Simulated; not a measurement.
# BeSe: response to strain

BeSe is deformed so: equal xx and yy strain of +2 %. What stress and forces result, by LAPW, PAW and all-electron datasets made for the crystal?

Program: an electronic-structure code. Level of theory: DFT PBE, scalar-relativistic. These are calculated values, not measurements.

## 1. The system as given

The structure is cubic, space group F-43m (No. 216). The conventional cell has a = 5.070 Å, b = 5.070 Å, c = 5.070 Å, α = 90.00°, β = 90.00°, γ = 90.00°. Be (site symmetry -43m) has 4 Se at 2.20 Å as nearest neighbours. Se (site symmetry -43m) is surrounded by 4 Be at 2.20 Å.

As a file:

```
Be Se
1.0
     0.00000    2.53500    2.53500
     2.53500    0.00000    2.53500
     2.53500    2.53500    0.00000
Be Se
1 1
Direct
  0.00000 0.00000 0.00000
  0.75000 0.75000 0.75000
```

Atoms are numbered in the order of the input: Be1, Se2.

## 2. The deformed structure

Space group F-43m before, I-4m2 after.

## 3. All-electron LAPW

Input file input.yaml:

```yaml
crystal:
  lattice:
    - [0.0, 2.5857, 2.535]
    - [2.5857, 0.0, 2.535]
    - [2.5857, 2.5857, 0.0]
  atoms:
    - { symbol: Be, position: [0.0, 0.0, 0.0] }
    - { symbol: Se, position: [0.75, 0.75, 0.75] }
kpoints:
  mp_grid: { grid: [10, 10, 10] }
  band_path:
    path:
      - [0.0, 0.0, 0.0]
      - [0.0, 0.5, 0.5]
      - [0.25, 0.75, 0.5]
      - [0.0, 0.5, 0.0]
      - [0.0, 0.0, 0.0]
      - [0.5, 0.5, 0.0]
      - [0.38005, 0.61995, 0.0]
      - [-0.38005, 0.38005, 0.0]
      - [0.0, 0.0, 0.0]
    npoints: 5
scf:
  occupations: { method: fermi_dirac, width: 0.03 }
hamiltonian:
  xc: pbe
  pseudopotentials: { kind: all_electron, lapw: { basis_error: 0.0005 } }
output:
  forces: true
  stress: true
  eigenvalues: true
```

Command:

```sh
dft run input.yaml --threads 1 --pin off --max-ram 3072MiB --backend cpu --events-out ev --progress --plain --runs-dir out
```

## 4. Frozen-core PAW

Input file input.yaml:

```yaml
crystal:
  lattice:
    - [0.0, 2.5857, 2.535]
    - [2.5857, 0.0, 2.535]
    - [2.5857, 2.5857, 0.0]
  atoms:
    - { symbol: Be, position: [0.0, 0.0, 0.0] }
    - { symbol: Se, position: [0.75, 0.75, 0.75] }
kpoints:
  mp_grid: { grid: [10, 10, 10] }
scf:
  occupations: { method: fermi_dirac, width: 0.03 }
hamiltonian:
  xc: pbe
  pseudopotentials: { kind: paw }
output:
  forces: true
  stress: true
  eigenvalues: true
  efg: { contact_densities: true }
```

## 5. All-electron PAW on datasets made for the crystal

input.yaml, as its differences from that of step 4:

```diff
@@ -14,3 +14,3 @@
   xc: pbe
-  pseudopotentials: { kind: paw }
+  pseudopotentials: { kind: all_electron, datasets: crystal }
 output:
```

(Steps that only read results are left out.)

**Question.** What will these runs give? Wanted: pressure; largest shear or deviatoric stress.

The runs gave:

| quantity | value |
| --- | --- |
| pressure | LAPW 1.83, PAW 1.84, crystal datasets 1.83 GPa |
| largest shear or deviatoric stress (LAPW) | 1.01 GPa |

What this shows: The largest part of the stress beyond the pressure is 1.01 GPa in size, in the zz component; the atoms are carried along and not relaxed. No run of the undeformed cell stands beside it, so the pressure holds what the given cell had before the change. PAW: stress within 0.01 GPa of LAPW. Crystal datasets: stress within 0.01 GPa of LAPW.

Timing: 3 timed runs behind this (inputs of 2 atoms) took 2.7 to 12 s of wall time each, on one thread of Intel Xeon 6975P-C (Granite Rapids). The hosts were shared with other jobs. The program was a development build.
